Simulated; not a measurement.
# Hf3NbO: one candidate of a structure search, part 2 of 4

The task: take a trial cell of Hf3NbO to zero force and stress.

DFT PBE, scalar-relativistic, plane waves, PAW. The steps go on from the part before.

### Step 3. Coarse relaxation

Input file input.yaml:

```yaml
crystal:
  lattice:
    - [4.88997087, 0.0, 0.0]
    - [-2.44498544, 4.234839, 0.0]
    - [0.0, 0.0, 4.65358142]
  atoms:
    - { symbol: Hf, position: [0.36849853, 0.0, 0.0] }
    - { symbol: Hf, position: [0.0, 0.36849853, 0.0] }
    - { symbol: Hf, position: [0.63150147, 0.63150147, 0.0] }
    - { symbol: Nb, position: [0.0, 0.0, 0.5] }
    - { symbol: O, position: [0.0, 0.0, 0.0] }
basis:
  ecutwfc: 420
kpoints:
  mp_grid: { grid: [6, 6, 4] }
hamiltonian:
  xc: pbe
scf:
  occupations: { method: gaussian, width: 0.1 }
  lower_state_search: "off"
output:
  forces: true
  stress: true
  eigenvalues: true
relax:
  adjacent_minimum: "off"
  f_tol: 0.04
  max_steps: 70
  cell: { stress_tol: 0.4 }
```

Command:

```bash
dft run input.yaml --threads 1 --pin off --max-ram 2560MiB --backend cpu --events-out ev --progress --plain --runs-dir out
```

What it wrote:

```text
Warning: RAYON_NUM_THREADS=1 ignored (pool sized by the plan → 1); use --threads N
Engine: dft, x86_64-unknown-linux-gnu
Pseudopotentials: kind: paw
Pseudopotential: Hf, paw, valence charge 26, recommended cutoff 420 eV (normal), Hf.paw
Pseudopotential: Nb, paw, valence charge 13, recommended cutoff 420 eV (normal), Nb.paw
Pseudopotential: O, paw, valence charge 6, recommended cutoff 420 eV (normal), O.paw
Functional definition: PBE
  parameter kappa = 0.804
  parameter beta = 0.06672455060314922
  exchange = pbe_x(kappa = kappa, mu = beta*pi^2/3)
  correlation = pbe_c(beta = beta)
Crystal: 5 atoms, lattice volume = 96.367 Å³
Basis set: ecut = 420 eV, 1881 PW (Γ), exchange–correlation on 72×72×64 points (8 copies of the dense FFT grid, shifted against one another)
Bands: 59, of which v1, the nominal top of the filled ones, is band 49 counted from 1 (48 counted from 0)
Symmetry: 12 space group operations
Space group: P-62m (ITA 189), of the structure as read, at distance tolerance 4.6e-5 Å
k-points: 21 of 144 (time reversal used)
Non-local potential: Hf, projectors of the file, l = 0: 3, l = 1: 2, l = 2: 2, l = 3: 3
Non-local potential: Nb, projectors of the file, l = 0: 3, l = 1: 2, l = 2: 2, l = 3: 1
Non-local potential: O, projectors of the file, l = 0: 2, l = 1: 2, l = 2: 1
PAW form: soft (Blöchl's): semilocal exchange-correlation on the pseudo side does not see the compensation charge
PAW one-centre angular grid: Hf, 590 points (default); XC on 64 Gauss nodes
PAW one-centre angular grid: Nb, 590 points (default); XC on 64 Gauss nodes
PAW one-centre angular grid: O, 110 points (default); XC on 64 Gauss nodes
Initial density: superposition of atomic densities (neutral atoms: chi_scale 0, normalization atom), corrected by the library's trained network
Initial wavefunctions: pseudopotential atomic-orbital guess
Functional: x = pbe(κ = 0.804, μ = 0.2195149727645171), c = pbe(β = 0.06672455060314922)
SCF iter   1: F=—  HF=-52275.389985 eV  |F-HF|=—  |Δ(HF+E_count)|=         —  Δρ=9.64e-3  dr2=9.14e-2  ethr=1.77e-3  ⟨swp⟩=5.4  Hψ=3975  notcnv=0
preconditioner: auto → LDOS  [metal: Δε(μ)=0.119 eV  Ē_g=17.378 eV  σ=0.100 eV  W_gap=0.47  n_scr=28 (ndim 8)  ℏωp=35.7 eV  f_vac=0.032  D(μ)=6.63/eV (n_scr^D=70)  β→1.0]
SCF iter   2: F=—  HF=-52275.383037 eV  |F-HF|=—  |Δ(HF+E_count)|=   6.95e-3  Δρ=7.30e-3  dr2=7.20e-2  ethr=9.42e-5  ⟨swp⟩=2.0  Hψ=2548  notcnv=0  defer=57
SCF iter   3: F=—  HF=-52275.368170 eV  |F-HF|=—  |Δ(HF+E_count)|=   1.49e-2  Δρ=2.20e-3  dr2=4.23e-3  ethr=7.42e-5  ⟨swp⟩=2.0  Hψ=2130  notcnv=0  defer=57
SCF iter   4: F=—  HF=-52275.367538 eV  |F-HF|=—  |Δ(HF+E_count)|=   6.32e-4  Δρ=6.86e-4  dr2=5.04e-4  ethr=4.36e-6  ⟨swp⟩=2.0  Hψ=1920  notcnv=0  defer=57
SCF iter   5: F=—  HF=-52275.367515 eV  |F-HF|=—  |Δ(HF+E_count)|=   2.31e-5  Δρ=2.62e-4  dr2=1.12e-4  ethr=5.19e-7  ⟨swp⟩=2.0  Hψ=1868  notcnv=0  defer=57
SCF iter   6: F=—  HF=-52275.367512 eV  |F-HF|=—  |Δ(HF+E_count)|=   2.38e-6  Δρ=1.14e-4  dr2=2.70e-5  ethr=1.15e-7  ⟨swp⟩=2.5  Hψ=2097  notcnv=0  defer=57
SCF iter   7: F=—  HF=-52275.367350 eV  |F-HF|=—  |Δ(HF+E_count)|=   1.62e-4  Δρ=4.34e-5  dr2=1.65e-6  ethr=2.78e-8  ⟨swp⟩=2.0  Hψ=2108  notcnv=0  defer=57
SCF iter   8: F=—  HF=-52275.367351 eV  |F-HF|=—  |Δ(HF+E_count)|=   1.77e-7  Δρ=1.47e-5  dr2=2.69e-7  ethr=1.70e-9  ⟨swp⟩=2.2  Hψ=2121  notcnv=0  defer=57
SCF iter   9: F=-52275.367351 eV  HF=-52275.367351 eV  |F-HF|=3.40e-9  |Δ(HF+E_count)|=   6.55e-8  Δρ=3.87e-6  dr2=1.63e-8  ethr=1.03e-10  ⟨swp⟩=11.0  Hψ=5856  notcnv=0
SCF 1 converged in 9 iterations: F = -52275.367351 eV  dr2 = 1.63e-8
relax step   1: F+E_penalty+E_count = -52275.36735063 eV  Δ(F+E_penalty+E_count) = +0.000e0 eV  max|allowed force component| = 5.114e0 eV/Å  Δτ_max = 0.0000 Å  P = +40.459 GPa  Ω = 96.367 Å³  (9 SCF iters, dr2 threshold 1.00e-7 eV, accepted)
Crystal: 5 atoms, lattice volume = 105.498 Å³
Basis set: ecut = 420 eV, 2085 PW (Γ), exchange–correlation on 72×72×64 points (8 copies of the dense FFT grid, shifted against one another)
Initial density: handed on by an earlier stage of this run
Initial wavefunctions: those handed on with the density
SCF iter   1: F=—  HF=-52278.714747 eV  |F-HF|=—  |Δ(HF+E_count)|=         —  Δρ=3.56e-2  dr2=4.75e0  ethr=3.10e-3  ⟨swp⟩=7.9  Hψ=4520  notcnv=0
preconditioner: auto → LDOS  [metal: Δε(μ)=0.057 eV  Ē_g=17.120 eV  σ=0.100 eV  W_gap=0.31  n_scr=26 (ndim 8)  ℏωp=34.1 eV  f_vac=0.034  D(μ)=5.14/eV (n_scr^D=46)  β→1.0]
SCF iter   2: F=—  HF=-52278.358209 eV  |F-HF|=—  |Δ(HF+E_count)|=   3.57e-1  Δρ=1.49e-2  dr2=3.58e-1  ethr=3.10e-3  ⟨swp⟩=3.0  Hψ=1874  notcnv=0  defer=68
SCF iter   3: F=—  HF=-52278.319141 eV  |F-HF|=—  |Δ(HF+E_count)|=   3.91e-2  Δρ=6.66e-3  dr2=9.19e-2  ethr=3.69e-4  ⟨swp⟩=3.0  Hψ=2381  notcnv=0  defer=68
SCF iter   4: F=—  HF=-52278.295539 eV  |F-HF|=—  |Δ(HF+E_count)|=   2.36e-2  Δρ=2.66e-3  dr2=1.38e-2  ethr=9.48e-5  ⟨swp⟩=2.2  Hψ=2055  notcnv=0  defer=68
SCF iter   5: F=—  HF=-52278.294931 eV  |F-HF|=—  |Δ(HF+E_count)|=   6.08e-4  Δρ=8.46e-4  dr2=1.36e-3  ethr=1.42e-5  ⟨swp⟩=2.2  Hψ=2094  notcnv=0  defer=68
SCF iter   6: F=—  HF=-52278.294906 eV  |F-HF|=—  |Δ(HF+E_count)|=   2.53e-5  Δρ=2.24e-4  dr2=4.96e-5  ethr=1.40e-6  ⟨swp⟩=2.0  Hψ=2043  notcnv=0  defer=68
SCF iter   7: F=—  HF=-52278.294747 eV  |F-HF|=—  |Δ(HF+E_count)|=   1.58e-4  Δρ=4.25e-5  dr2=1.50e-6  ethr=5.11e-8  ⟨swp⟩=2.0  Hψ=2188  notcnv=0  defer=68
SCF iter   8: F=-52278.294748 eV  HF=-52278.294748 eV  |F-HF|=2.59e-7  |Δ(HF+E_count)|=   4.87e-7  Δρ=1.44e-5  dr2=4.21e-7  ethr=5.15e-10  ⟨swp⟩=11.0  Hψ=6653  notcnv=0
SCF 2 converged in 8 iterations: F = -52278.294748 eV  dr2 = 4.21e-7
relax step   2: F+E_penalty+E_count = -52278.29474762 eV  Δ(F+E_penalty+E_count) = -2.927e0 eV  max|allowed force component| = 1.400e0 eV/Å  Δτ_max = 0.0246 Å  P = +16.936 GPa  Ω = 105.498 Å³  energy of the carried Pulay correction = -1.180e-2 eV  (8 SCF iters, dr2 threshold 5.00e-7 eV, accepted)
Crystal: 5 atoms, lattice volume = 109.870 Å³
Basis set: ecut = 420 eV, 2133 PW (Γ), exchange–correlation on 72×72×64 points (8 copies of the dense FFT grid, shifted against one another)
SCF iter   1: F=—  HF=-52280.248922 eV  |F-HF|=—  |Δ(HF+E_count)|=         —  Δρ=2.81e-2  dr2=3.29e0  ethr=3.10e-3  ⟨swp⟩=8.7  Hψ=5401  notcnv=0
preconditioner: auto → LDOS  [metal: Δε(μ)=0.054 eV  Ē_g=17.242 eV  σ=0.100 eV  W_gap=0.28  n_scr=26 (ndim 8)  ℏωp=33.4 eV  f_vac=0.018  D(μ)=4.65/eV (n_scr^D=44)  β→1.0]
SCF iter   2: F=—  HF=-52279.946483 eV  |F-HF|=—  |Δ(HF+E_count)|=   3.02e-1  Δρ=1.15e-2  dr2=2.96e-1  ethr=3.10e-3  ⟨swp⟩=3.0  Hψ=1688  notcnv=0  defer=77
SCF iter   3: F=—  HF=-52279.919932 eV  |F-HF|=—  |Δ(HF+E_count)|=   2.66e-2  Δρ=3.92e-3  dr2=3.51e-2  ethr=3.05e-4  ⟨swp⟩=3.0  Hψ=2423  notcnv=0  defer=77
SCF iter   4: F=—  HF=-52279.915876 eV  |F-HF|=—  |Δ(HF+E_count)|=   4.06e-3  Δρ=1.16e-3  dr2=2.98e-3  ethr=3.62e-5  ⟨swp⟩=2.6  Hψ=2375  notcnv=0  defer=71
SCF iter   5: F=—  HF=-52279.915686 eV  |F-HF|=—  |Δ(HF+E_count)|=   1.89e-4  Δρ=2.80e-4  dr2=5.24e-5  ethr=3.07e-6  ⟨swp⟩=2.2  Hψ=2107  notcnv=0  defer=71
SCF iter   6: F=—  HF=-52279.915563 eV  |F-HF|=—  |Δ(HF+E_count)|=   1.24e-4  Δρ=9.45e-5  dr2=1.06e-5  ethr=5.40e-8  ⟨swp⟩=2.9  Hψ=3028  notcnv=0  defer=71
SCF iter   7: F=—  HF=-52279.915559 eV  |F-HF|=—  |Δ(HF+E_count)|=   3.95e-6  Δρ=3.69e-5  dr2=8.24e-7  ethr=1.10e-8  ⟨swp⟩=2.1  Hψ=2270  notcnv=0  defer=71
SCF iter   8: F=-52279.915559 eV  HF=-52279.915559 eV  |F-HF|=1.57e-9  |Δ(HF+E_count)|=   5.13e-7  Δρ=9.87e-6  dr2=7.15e-8  ethr=5.15e-10  ⟨swp⟩=11.7  Hψ=6792  notcnv=0
SCF 3 converged in 8 iterations: F = -52279.915559 eV  dr2 = 7.15e-8
relax step   3: F+E_penalty+E_count = -52279.91555907 eV  Δ(F+E_penalty+E_count) = -1.621e0 eV  max|allowed force component| = 7.333e-1 eV/Å  Δτ_max = 0.0120 Å  P = +6.918 GPa  Ω = 109.870 Å³  energy of the carried Pulay correction = -1.708e-2 eV  (8 SCF iters, dr2 threshold 5.00e-7 eV, accepted)
[... from here on, the SCF cycles and remarks between the steps are left out ...]
relax step   4: F+E_penalty+E_count = -52280.71058476 eV  Δ(F+E_penalty+E_count) = -7.950e-1 eV  max|allowed force component| = 6.132e-1 eV/Å  Δτ_max = 0.0050 Å  P = +3.896 GPa  Ω = 109.845 Å³  energy of the carried Pulay correction = -1.705e-2 eV  (8 SCF iters, dr2 threshold 5.00e-7 eV, accepted)
relax step   5: F+E_penalty+E_count = -52281.02968799 eV  Δ(F+E_penalty+E_count) = -3.191e-1 eV  max|allowed force component| = 1.084e-1 eV/Å  Δτ_max = 0.0277 Å  P = -1.150 GPa  Ω = 112.414 Å³  energy of the carried Pulay correction = -2.005e-2 eV  (8 SCF iters, dr2 threshold 5.00e-7 eV, accepted)
relax step   6: F+E_penalty+E_count = -52281.04316429 eV  Δ(F+E_penalty+E_count) = -1.348e-2 eV  max|allowed force component| = 4.864e-2 eV/Å  Δτ_max = 0.0141 Å  P = -0.484 GPa  Ω = 111.297 Å³  energy of the carried Pulay correction = -1.875e-2 eV  (7 SCF iters, dr2 threshold 5.00e-7 eV, accepted)
relax step   7: F+E_penalty+E_count = -52281.04937129 eV  Δ(F+E_penalty+E_count) = -6.207e-3 eV  max|allowed force component| = 6.595e-2 eV/Å  Δτ_max = 0.0120 Å  P = +0.314 GPa  Ω = 110.237 Å³  energy of the carried Pulay correction = -1.751e-2 eV  (7 SCF iters, dr2 threshold 5.00e-7 eV, accepted)
relax step   8: F+E_penalty+E_count = -52281.04999642 eV  Δ(F+E_penalty+E_count) = -6.251e-4 eV  max|allowed force component| = 2.312e-2 eV/Å  Δτ_max = 0.0087 Å  P = -0.003 GPa  Ω = 110.243 Å³  energy of the carried Pulay correction = -1.752e-2 eV  (7 SCF iters, dr2 threshold 5.00e-7 eV, accepted)
relax step   9: F+E_penalty+E_count = -52281.18736333 eV  Δ(F+E_penalty+E_count) = -1.374e-1 eV  max|allowed force component| = 8.976e-3 eV/Å  Δτ_max = 0.0000 Å  P = +1.506 GPa  Ω = 110.243 Å³  stress off target by 2.31e0 GPa  SCF on the basis re-selected at this cell (its energy is not comparable with the rows above)  (7 SCF iters)
relax step  10: F+E_penalty+E_count = -52281.20259922 eV  Δ(F+E_penalty+E_count) = -1.524e-2 eV  max|allowed force component| = 1.450e-2 eV/Å  Δτ_max = 0.0030 Å  P = +0.329 GPa  Ω = 111.622 Å³  energy of the carried Pulay correction = -1.342e-3 eV  (7 SCF iters, dr2 threshold 5.00e-7 eV, accepted)
relax step  11: F+E_penalty+E_count = -52281.20322951 eV  Δ(F+E_penalty+E_count) = -6.303e-4 eV  max|allowed force component| = 4.929e-3 eV/Å  Δτ_max = 0.0053 Å  P = -0.035 GPa  Ω = 111.946 Å³  energy of the carried Pulay correction = -1.681e-3 eV  (6 SCF iters, dr2 threshold 5.00e-7 eV, accepted)
iter 1 solved again at ethr=6.34e-8 eV; its pass at ethr=3.10e-3 eV (dr2=6.15e-5 eV) is discarded
SCF iter   1: F=—  HF=-52281.204455 eV  |F-HF|=—  |Δ(HF+E_count)|=         —  Δρ=9.79e-5  dr2=1.31e-6  ethr=6.34e-8  ⟨swp⟩=3.6  Hψ=7274  notcnv=0
preconditioner: auto → Kerker (q_TF=auto, 2.664 Å⁻¹)  [metal: Δε(μ)=0.040 eV  Ē_g=17.327 eV  σ=0.100 eV  W_gap=0.22  n_scr=32 (ndim 8)  ℏωp=33.1 eV  f_vac=0.000  D(μ)=7.73/eV (n_scr^D=82)]
SCF iter   2: F=—  HF=-52281.204974 eV  |F-HF|=—  |Δ(HF+E_count)|=   5.19e-4  Δρ=5.27e-5  dr2=5.07e-7  ethr=1.35e-9  ⟨swp⟩=3.0  Hψ=2260  notcnv=0
SCF iter   3: F=—  HF=-52281.204979 eV  |F-HF|=—  |Δ(HF+E_count)|=   4.55e-6  Δρ=2.07e-5  dr2=1.49e-7  ethr=5.22e-10  ⟨swp⟩=2.0  Hψ=1789  notcnv=0
SCF iter   4: F=—  HF=-52281.204979 eV  |F-HF|=—  |Δ(HF+E_count)|=   7.03e-7  Δρ=4.24e-6  dr2=3.89e-8  ethr=1.54e-10  ⟨swp⟩=2.0  Hψ=1764  notcnv=0
SCF iter   5: F=—  HF=-52281.204979 eV  |F-HF|=—  |Δ(HF+E_count)|=   2.66e-9  Δρ=2.03e-6  dr2=7.35e-9  ethr=4.01e-11  ⟨swp⟩=2.0  Hψ=1780  notcnv=0
SCF iter   6: F=-52281.204979 eV  HF=-52281.204979 eV  |F-HF|=4.07e-10  |Δ(HF+E_count)|=  4.07e-10  Δρ=8.04e-7  dr2=9.43e-10  ethr=3.30e-12  ⟨swp⟩=4.0  Hψ=4159  notcnv=0
SCF 12 converged in 6 iterations: F = -52281.204979 eV  dr2 = 9.43e-10
relax step  12: F+E_penalty+E_count = -52281.20497924 eV  Δ(F+E_penalty+E_count) = -1.750e-3 eV  max|allowed force component| = 4.038e-3 eV/Å  Δτ_max = 0.0000 Å  P = -0.033 GPa  Ω = 111.946 Å³  stress off target by 9.77e-2 GPa  SCF on the basis re-selected at this cell (its energy is not comparable with the rows above)  (6 SCF iters)
basis re-selected at this cell: Δ(F+E_penalty+E_count) = -1.750e-3 eV, ΔP = +0.003 GPa vs the last step (what re-selecting the basis moved, of the pressure what is left beyond the Pulay correction that the steps carried, after the strain that the cell walked since its last selection, with what the two solves' SCF thresholds leave and, on support functions, any second-order correction that the steps lacked; it is no measure of the basis error at this ecutwfc). This SCF's stress stands 9.77e-2 GPa from its target on what of the cell is left free (relax.cell.stress_tol is 4.00e-1 GPa) and its largest allowed force component is 4.04e-3 eV/Å (relax.f_tol is 4.00e-2 eV/Å): within both
SCF converged after 6 iterations
Free energy (F): -52281.204979 eV
Harris-Foulkes:  -52281.204979 eV  (|F-HF|=4.07e-10)
Internal energy: -52281.166330 eV  (E = F + TS)
E sigma→0 (E₀):  -52281.185655 eV
Entropy (-TS):   -0.038649 eV (-7.730 meV/atom)
Fermi energy:    14.836697 eV
--- Per-component energies (eV) ---
  E_band       = -401.836487
  E_kinetic    = 1840.464257
  E_local      = -19643.873997  (includes V_loc(G=0)·N_el)
  E_nonlocal   = -3565.127426
  E_hartree    = 8970.159133
  E_xc         = -1145.463484
  E_vxc        = -1100.339718  (∫ρ·V_xc dr)
  E_paw        = -24013.337957  (= ΣΔE_a)
  E_vpaw       = 4126.717538  (= ΣTr[D̂ρ^β])
  E_aug_tail   = 0.002460  (compensation charges beyond the density's cutoff)
  E_ewald      = -14723.989316
  E_smearing   = -0.038649  (= −TS)
  E_closure    = 0.000000  (closes the sum)
  Σ components = -52281.204979   (vs F -52281.204979, Δ=0.00e0)
--- Forces (eV/Å), atoms counted from 1 ---
  atom   1  Hf     0.00403832     0.00000000     0.00000000
  atom   2  Hf    -0.00201916     0.00349729     0.00000000
  atom   3  Hf    -0.00201916    -0.00349729     0.00000000
  atom   4  Nb    -0.00000000    -0.00000000     0.00000000
  atom   5  O     -0.00000000    -0.00000000     0.00000000
  max |Σ_I F_I| component: 1.80e-16 eV/Å
--- Stress (GPa, compression-positive) ---
       -0.000267       0.000000       0.000000
       -0.000000      -0.000267       0.000000
        0.000000       0.000000      -0.097695
  P = ⅓ Tr σ = -0.0327 GPa (-0.327 kbar)
--- Band table (eV; the first three rows and the last of 21) ---
  k-point 0: bands = ["-47.3667", "-47.3221", "-47.3221", "-39.8579", "-16.6470", "-16.3316", "-16.3316", "-16.2889", "-16.0929", "-15.9363", "-15.9363", "-15.9151", "-15.7674", "-15.7674", "-15.6519", "-15.6519", "-6.6602", "2.6524", "2.6596", "2.6694", "2.6694", "2.6750", "2.6750", "2.6757", "2.6757", "2.6792", "2.6919", "2.6919", "2.6948", "2.6948", "2.6981", "2.7042", "2.7042", "2.7051", "2.7088", "2.7088", "2.7132", "2.7220", "7.9742", "7.9742", "9.3781", "9.4464", "12.8708", "12.8708", "13.3852", "13.3852", "13.5063", "14.8034", "14.8034", "15.1817", "15.6016", "16.4445", "16.4445", "16.7348", "17.8959", "18.1688", "18.1688", "18.3015", "18.3015"]
  k-point 1: bands = ["-47.3662", "-47.3217", "-47.3217", "-39.8558", "-16.9281", "-16.2874", "-16.2874", "-16.2866", "-16.0502", "-16.0291", "-16.0291", "-15.8410", "-15.7318", "-15.7318", "-15.6518", "-15.6518", "-6.0053", "2.6545", "2.6573", "2.6696", "2.6696", "2.6745", "2.6745", "2.6755", "2.6755", "2.6794", "2.6922", "2.6922", "2.6936", "2.6936", "2.6977", "2.6984", "2.7048", "2.7048", "2.7078", "2.7078", "2.7169", "2.7220", "7.5862", "7.5862", "7.5963", "10.1169", "13.3900", "13.4082", "13.4082", "14.0428", "14.0428", "14.4075", "15.1068", "15.1068", "15.9031", "16.3834", "16.3834", "16.5122", "17.2539", "17.2539", "17.5095", "18.4128", "18.4128"]
  k-point 2: bands = ["-47.3657", "-47.3213", "-47.3213", "-39.8537", "-17.1405", "-16.2844", "-16.2015", "-16.2015", "-16.1459", "-16.1459", "-16.0634", "-15.7719", "-15.7063", "-15.7063", "-15.6594", "-15.6594", "-5.2653", "2.6547", "2.6566", "2.6693", "2.6693", "2.6732", "2.6732", "2.6765", "2.6765", "2.6799", "2.6880", "2.6924", "2.6924", "2.6925", "2.6925", "2.6973", "2.7061", "2.7061", "2.7067", "2.7067", "2.7202", "2.7221", "6.0276", "7.2638", "7.2638", "11.1825", "12.8544", "13.9326", "14.2755", "14.2755", "14.6215", "14.6215", "14.7677", "14.7677", "16.0092", "16.1369", "16.3730", "16.3730", "17.0749", "17.0749", "17.1127", "18.0384", "19.2946"]
  k-point 20: bands = ["-47.3428", "-47.3428", "-47.3228", "-39.8537", "-17.1861", "-16.2112", "-16.2112", "-16.1850", "-16.1850", "-15.9771", "-15.8770", "-15.8770", "-15.8704", "-15.7846", "-15.6628", "-15.6628", "-5.2336", "2.6563", "2.6563", "2.6615", "2.6615", "2.6695", "2.6698", "2.6698", "2.6728", "2.6909", "2.6916", "2.6933", "2.6933", "2.6970", "2.6995", "2.6995", "2.7003", "2.7114", "2.7114", "2.7189", "2.7189", "2.7329", "5.9963", "6.8786", "6.8786", "13.1230", "13.1445", "13.1445", "13.2307", "13.2307", "14.7638", "14.8995", "14.8995", "15.8893", "15.8893", "16.7383", "16.7383", "17.0273", "17.7231", "18.1646", "18.1646", "18.5677", "18.5717"]
--- Relaxed structure (10 steps of the walk, 10 accepted, 2 SCFs on fresh bases) ---
  F+E_penalty+E_count = -52281.20497924 eV   max|allowed force component| = 4.038e-3 eV/Å   (the final SCF, on the basis selected at the relaxed cell)
  cell:  # Å, volume = 111.9465 Å³
    - [5.7339707546737575, 3.3849991885263936e-9, 0.0]
    - [-2.8669853802683747, 4.965764336412004, 0.0]
    - [0.0, 0.0, 3.9315950929869015]
  atoms:
    - { symbol: Hf, position: [0.3865722639258935, 1.303384355296743e-19, 0.0] }
    - { symbol: Hf, position: [2.7755575615628914e-17, 0.38657226392589344, 0.0] }
    - { symbol: Hf, position: [0.6134277360741065, 0.6134277360741064, 0.0] }
    - { symbol: Nb, position: [1.124516527477442e-19, -3.0722362956016604e-19, 0.5] }
    - { symbol: O, position: [1.124516527477432e-19, -3.0722362956016513e-19, 0.0] }
```

Run time: 2.7 min. Hardware: 1 thread of Intel Xeon at 2.70GHz, shared host; peak memory 0.46 GiB.

Relaxation path:

| step | energy from step 1 (eV/cell) | largest force component (eV/Å) | pressure (GPa) | volume (Å³) |
| --- | --- | --- | --- | --- |
| 1 | 0.0000 | 5.1141 | 40.46 | 96.37 |
| 2 | -2.9274 | 1.4004 | 16.94 | 105.50 |
| 3 | -4.5482 | 0.7333 | 6.92 | 109.87 |
| 4 | -5.3432 | 0.6132 | 3.90 | 109.85 |
| 5 | -5.6623 | 0.1084 | -1.15 | 112.41 |
| 6 | -5.6758 | 0.0486 | -0.48 | 111.30 |
| 7 | -5.6820 | 0.0659 | 0.31 | 110.24 |
| 8 | -5.6826 | 0.0231 | 0.00 | 110.24 |
| 9 | -5.8200 | 0.0090 | 1.51 | 110.24 |
| 10 | -5.8352 | 0.0145 | 0.33 | 111.62 |
| 11 | -5.8359 | 0.0049 | -0.04 | 111.95 |
| 12 | -5.8376 | 0.0040 | -0.03 | 111.95 |

Step 1 is the start. Steps 9, 12 each repeat the geometry before them on a plane-wave basis chosen anew, so the energy can jump there without any move.

|  | before | after | change |
| --- | --- | --- | --- |
| a (Å) | 4.890 | 5.734 | +17.3 % |
| b (Å) | 4.890 | 5.734 | +17.3 % |
| c (Å) | 4.654 | 3.932 | -15.5 % |
| volume (Å³/atom) | 19.27 | 22.39 | +16.2 % |
| shortest distance (Å) | 1.802 | 1.966 | +9.1 % |
| space group (0.01 Å) | P-62m | P-62m | same |

The run keeps the 12 symmetry operations of the start, so it could not have lowered the symmetry.

[end of part 2 of 4]
